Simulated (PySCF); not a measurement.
# C6H7FO: runs on many settings, part 2 of 3

PySCF 2.14.0. Atoms count from 0. The steps go on from the part before.

### Step 5. Spin-spin couplings: revPBE/STO-3G

Job settings and geometry (Å):

```
{"job": {"kind": "j", "xc": "revPBE", "basis": "STO-3G", "scf": {"damp": 0.2}}, "charge": 0, "multiplicity": 1}
C     -0.637874    -1.379529    -0.514977
C     -0.133743    -0.027757    -0.030302
C     -1.235444     1.022050    -0.005060
C      0.737574    -0.074513     1.220989
C      1.838727     0.336739     0.581689
F      3.086674     0.564338     0.989004
C      1.172403     0.447649    -0.734893
O      1.469422     0.757892    -1.847434
H     -1.026110    -1.287792    -1.526363
H      0.167269    -2.110943    -0.519274
H     -1.434294    -1.740161     0.132802
H     -1.637419     1.160378    -1.005623
H     -0.847784     1.975434     0.347060
H     -2.041542     0.707327     0.654531
H      0.517728    -0.343122     2.235939
```

Level: revPBE/STO-3G indirect spin-spin coupling, non-relativistic, gas phase.

Standard output:

```text
damping 0.20 in the first 6 cycles
final grid: 127664 points
cycle   1  E = -402.2871860105  dE =  1.319e+00  |g| = 7.304e-01  |ddm| = 5.297e+00
cycle   2  E = -401.6894719561  dE =  5.977e-01  |g| = 1.725e+00  |ddm| = 2.661e+00
cycle   3  E = -401.4563639489  dE =  2.331e-01  |g| = 1.539e+00  |ddm| = 3.861e+00
cycle   4  E = -397.3125685633  dE =  4.144e+00  |g| = 3.470e+00  |ddm| = 5.915e+00
cycle   5  E = -395.6292970364  dE =  1.683e+00  |g| = 3.899e+00  |ddm| = 8.229e+00
cycle   6  E = -366.9407063142  dE =  2.869e+01  |g| = 4.293e+00  |ddm| = 1.633e+01
cycle   7  E = -375.8444403188  dE = -8.904e+00  |g| = 3.614e+00  |ddm| = 2.033e+01
cycle   8  E = -395.5559427069  dE = -1.971e+01  |g| = 2.783e+00  |ddm| = 1.436e+01
cycle   9  E = -401.6208942617  dE = -6.065e+00  |g| = 1.545e+00  |ddm| = 5.036e+00
cycle  10  E = -398.2452371027  dE =  3.376e+00  |g| = 3.130e+00  |ddm| = 4.394e+00
cycle  11  E = -399.4021549580  dE = -1.157e+00  |g| = 2.386e+00  |ddm| = 1.377e+00
cycle  12  E = -399.5224157421  dE = -1.203e-01  |g| = 2.336e+00  |ddm| = 1.203e-01
cycle  13  E = -399.4978952234  dE =  2.452e-02  |g| = 2.351e+00  |ddm| = 5.567e-02
cycle  14  E = -399.4075676358  dE =  9.033e-02  |g| = 2.397e+00  |ddm| = 1.113e-01
cycle  15  E = -399.5232866047  dE = -1.157e-01  |g| = 2.377e+00  |ddm| = 3.092e-01
cycle  16  E = -401.2709913232  dE = -1.748e+00  |g| = 1.730e+00  |ddm| = 4.685e+00
cycle  17  E = -402.4106788373  dE = -1.140e+00  |g| = 3.551e-01  |ddm| = 2.274e+00
cycle  18  E = -402.3236730924  dE =  8.701e-02  |g| = 6.059e-01  |ddm| = 1.424e+00
cycle  19  E = -402.4557347254  dE = -1.321e-01  |g| = 1.015e-01  |ddm| = 9.807e-01
cycle  20  E = -402.4584841845  dE = -2.749e-03  |g| = 3.909e-02  |ddm| = 1.470e-01
cycle  21  E = -402.4588927559  dE = -4.086e-04  |g| = 8.813e-03  |ddm| = 5.505e-02
cycle  22  E = -402.4589150300  dE = -2.227e-05  |g| = 1.732e-03  |ddm| = 1.189e-02
cycle  23  E = -402.4589161558  dE = -1.126e-06  |g| = 3.440e-04  |ddm| = 2.858e-03
cycle  24  E = -402.4589161886  dE = -3.279e-08  |g| = 6.284e-05  |ddm| = 4.502e-04
cycle  25  E = -402.4589161899  dE = -1.261e-09  |g| = 3.034e-05  |ddm| = 1.504e-04
cycle  26  E = -402.4589161902  dE = -3.295e-10  |g| = 1.206e-05  |ddm| = 5.816e-05
converged SCF energy = -402.4589161902

Indirect spin-spin couplings (Hz)
  i      j    bonds     total        FC       PSO       DSO        SD
  0 C    1 C    1     25.277    25.835    -0.827     0.268         -
  0 C    2 C    2     -0.104    -0.059    -0.055     0.010         -
  0 C    3 C    2     -1.673    -1.661    -0.038     0.026         -
  0 C    4 C    3      2.360     2.334     0.047    -0.021         -
  0 C    5 F    4      1.192     1.247     0.338    -0.221    -0.172
  0 C    6 C    2     -1.571    -1.622    -0.008     0.059         -
  0 C    7 O    3      0.054    -0.001     0.044     0.011         -
  0 C    8 H    1    100.593    99.916    -0.158     0.835         -
  0 C    9 H    1    101.730   101.044    -0.161     0.847         -
  0 C   10 H    1    101.341   100.673    -0.154     0.821         -
  0 C   11 H    3      0.630     0.612    -0.019     0.037         -
  0 C   12 H    3      4.564     4.902     0.089    -0.427         -
  0 C   13 H    3      0.876     0.860    -0.015     0.031         -
  0 C   14 H    3      0.160     0.274     0.015    -0.130         -
  1 C    2 C    1     25.248    25.805    -0.826     0.268         -
  1 C    3 C    1     28.861    29.496    -0.941     0.307         -
  1 C    4 C    2     12.396    12.180     0.100     0.115         -
  1 C    5 F    3     -1.421     2.386    -3.890    -0.281     0.365
  1 C    6 C    1     22.527    22.500    -0.338     0.366         -
  1 C    7 O    2      0.122    -0.011     0.118     0.014         -
  1 C    8 H    2     -3.440    -3.490    -0.021     0.071         -
  1 C    9 H    2     -3.446    -3.433    -0.070     0.057         -
  1 C   10 H    2     -3.975    -4.002    -0.024     0.051         -
  1 C   11 H    2     -3.435    -3.485    -0.021     0.071         -
  1 C   12 H    2     -3.450    -3.438    -0.070     0.058         -
  1 C   13 H    2     -3.979    -4.006    -0.024     0.051         -
  1 C   14 H    2      0.640     0.932    -0.068    -0.224         -
  2 C    3 C    2     -1.680    -1.668    -0.038     0.026         -
  2 C    4 C    3      2.353     2.327     0.048    -0.021         -
  2 C    5 F    4      1.201     1.249     0.339    -0.220    -0.167
  2 C    6 C    2     -1.575    -1.626    -0.008     0.060         -
  2 C    7 O    3      0.054    -0.001     0.043     0.011         -
  2 C    8 H    3      0.631     0.613    -0.019     0.037         -
  2 C    9 H    3      4.566     4.904     0.089    -0.427         -
  2 C   10 H    3      0.880     0.863    -0.015     0.032         -
  2 C   11 H    1    100.656    99.980    -0.160     0.836         -
  2 C   12 H    1    101.721   101.035    -0.161     0.847         -
  2 C   13 H    1    101.351   100.683    -0.154     0.822         -
  2 C   14 H    3      0.164     0.278     0.015    -0.129         -
  3 C    4 C    1     43.623    48.837    -5.548     0.334         -
  3 C    5 F    2    -10.223     4.628   -26.022    -0.185    11.356
  3 C    6 C    2      0.707     0.866    -0.264     0.106         -
  3 C    7 O    3      0.584    -0.920     1.444     0.060         -
  3 C    8 H    3      4.878     5.160     0.100    -0.382         -
  3 C    9 H    3      0.980     0.796     0.018     0.166         -
  3 C   10 H    3      1.168     1.106     0.028     0.034         -
  3 C   11 H    3      4.866     5.148     0.100    -0.382         -
  3 C   12 H    3      0.977     0.792     0.017     0.168         -
  3 C   13 H    3      1.179     1.116     0.028     0.036         -
  3 C   14 H    1    135.133   134.943    -0.957     1.147         -
  4 C    5 F    1   -316.174  -277.054   -35.101     1.401    -5.420
  4 C    6 C    1     27.671    28.557    -1.287     0.401         -
  4 C    7 O    2      0.263    -0.025     0.271     0.016         -
  4 C    8 H    4     -0.274    -0.090     0.081    -0.265         -
  4 C    9 H    4      0.227     0.090     0.006     0.131         -
  4 C   10 H    4      0.600     0.799     0.064    -0.264         -
  4 C   11 H    4     -0.267    -0.083     0.081    -0.265         -
  4 C   12 H    4      0.232     0.093     0.006     0.134         -
  4 C   13 H    4      0.594     0.793     0.064    -0.263         -
  4 C   14 H    2     -3.393    -2.141    -0.877    -0.375         -
  5 F    6 C    2      2.530     2.199    -1.327     0.001     1.656
  5 F    7 O    3     -6.072    -0.026    -6.947     0.074     0.827
  5 F    9 H    5      0.873     0.098     0.787    -0.342     0.329
  5 F   12 H    5      0.889     0.099     0.793    -0.336     0.334
  5 F   14 H    3     -8.584    -2.895    -3.503    -0.733    -1.452
  6 C    7 O    1     33.617    24.344     9.458    -0.185         -
  6 C    8 H    3      1.691     1.580    -0.019     0.129         -
  6 C    9 H    3      0.920     0.593     0.051     0.276         -
  6 C   10 H    3      5.369     5.530     0.139    -0.301         -
  6 C   11 H    3      1.681     1.571    -0.018     0.129         -
  6 C   12 H    3      0.926     0.597     0.050     0.278         -
  6 C   13 H    3      5.371     5.533     0.139    -0.301         -
  6 C   14 H    3     13.251    13.785    -0.078    -0.456         -
  7 O   10 H    4      0.169    -0.059     0.034     0.194         -
  7 O   13 H    4      0.168    -0.059     0.034     0.194         -
  7 O   14 H    4      1.169     0.200     0.700     0.269         -
  8 H    9 H    2    -12.615   -10.916     0.499    -2.199         -
  8 H   10 H    2    -12.684   -10.913     0.521    -2.293         -
  8 H   11 H    4      0.920    -0.135    -0.335     1.390         -
  8 H   12 H    4     -1.497    -0.369     0.339    -1.467         -
  8 H   13 H    4     -0.542    -0.141     0.083    -0.484         -
  8 H   14 H    4     -1.419    -0.118     0.354    -1.655         -
  9 H   10 H    2    -12.294   -10.545     0.515    -2.264         -
  9 H   11 H    4     -1.499    -0.369     0.339    -1.468         -
  9 H   13 H    4     -1.548    -0.419     0.340    -1.469         -
  9 H   14 H    4     -0.394    -0.066     0.063    -0.392         -
 10 H   11 H    4     -0.536    -0.140     0.081    -0.477         -
 10 H   12 H    4     -1.548    -0.418     0.340    -1.470         -
 10 H   13 H    4      0.905    -0.105    -0.320     1.329         -
 10 H   14 H    4      0.223     0.090    -0.057     0.190         -
 11 H   12 H    2    -12.587   -10.885     0.499    -2.202         -
 11 H   13 H    2    -12.667   -10.893     0.521    -2.295         -
 11 H   14 H    4     -1.418    -0.117     0.354    -1.655         -
 12 H   13 H    2    -12.298   -10.550     0.514    -2.262         -
 12 H   14 H    4     -0.392    -0.066     0.062    -0.388         -
 13 H   14 H    4      0.228     0.089    -0.058     0.197         -
```

Wall time 19 s (1 thread of Arm Neoverse N1, shared host).

The basis is not made for couplings: without tight functions at the nuclei these values are rough.

A choice of the couplings up to four bonds, sorted by the number of bonds, with means over like pairs; isotopes 13C, 19F, 1H, 17O:

```
  pair  bonds  J (Hz)  Fermi contact (Hz)  dihedral (°)
 C4–F5      1  -316.2              -277.1             –
C3–H14      1   135.1               134.9             –
 C0–H8      1   101.2               100.6             –
 C3–C4      1    43.6                48.8             –
 C6–O7      1    33.6                24.3             –
 C1–C3      1    28.9                29.5             –
 C4–C6      1    27.7                28.6             –
 C0–C1      1    25.3                25.8             –
 C1–C6      1    22.5                22.5             –
 H8–H9      2   -12.5               -10.8             –
 C1–C4      2    12.4                12.2             –
 C3–F5      2   -10.2                 4.6             –
 C1–H8      2    -3.6                -3.6             –
C4–H14      2    -3.4                -2.1             –
 F5–C6      2     2.5                 2.2             –
 C0–C3      2    -1.7                -1.7             –
 C0–C6      2    -1.6                -1.6             –
C6–H14      3    13.3                13.8             –
F5–H14      3    -8.6                -2.9             0
 F5–O7      3    -6.1                 0.0             0
 C6–H8      3     2.7                 2.6             –
 C0–C4      3     2.4                 2.3             –
 C3–H8      3     2.3                 2.4             –
C0–H11      3     2.0                 2.1             –
 C1–F5      3    -1.4                 2.4             –
 C0–F5      4     1.2                 1.2             –
O7–H14      4     1.2                 0.2             –
```

The spin-dipole term was solved for some atoms only; pairs without it lack that part.

The response was solved for the nuclei of C, F, H alone, so couplings that need other nuclei can be missing.

Quadrupole couplings from the field gradients of the same density:

```
atom  isotope  eQq/h (MHz)     η
  O7      17O         11.2  0.06
```

Joined with the shifts from before (PBE0/pcSseg-1, unscaled), the couplings predict the line list below for 500 MHz.

¹H NMR δ 8.21 (d, J = 8.6 Hz, 1H), 1.36 (s, 6H).

(Part 2 of 3 ends here.)
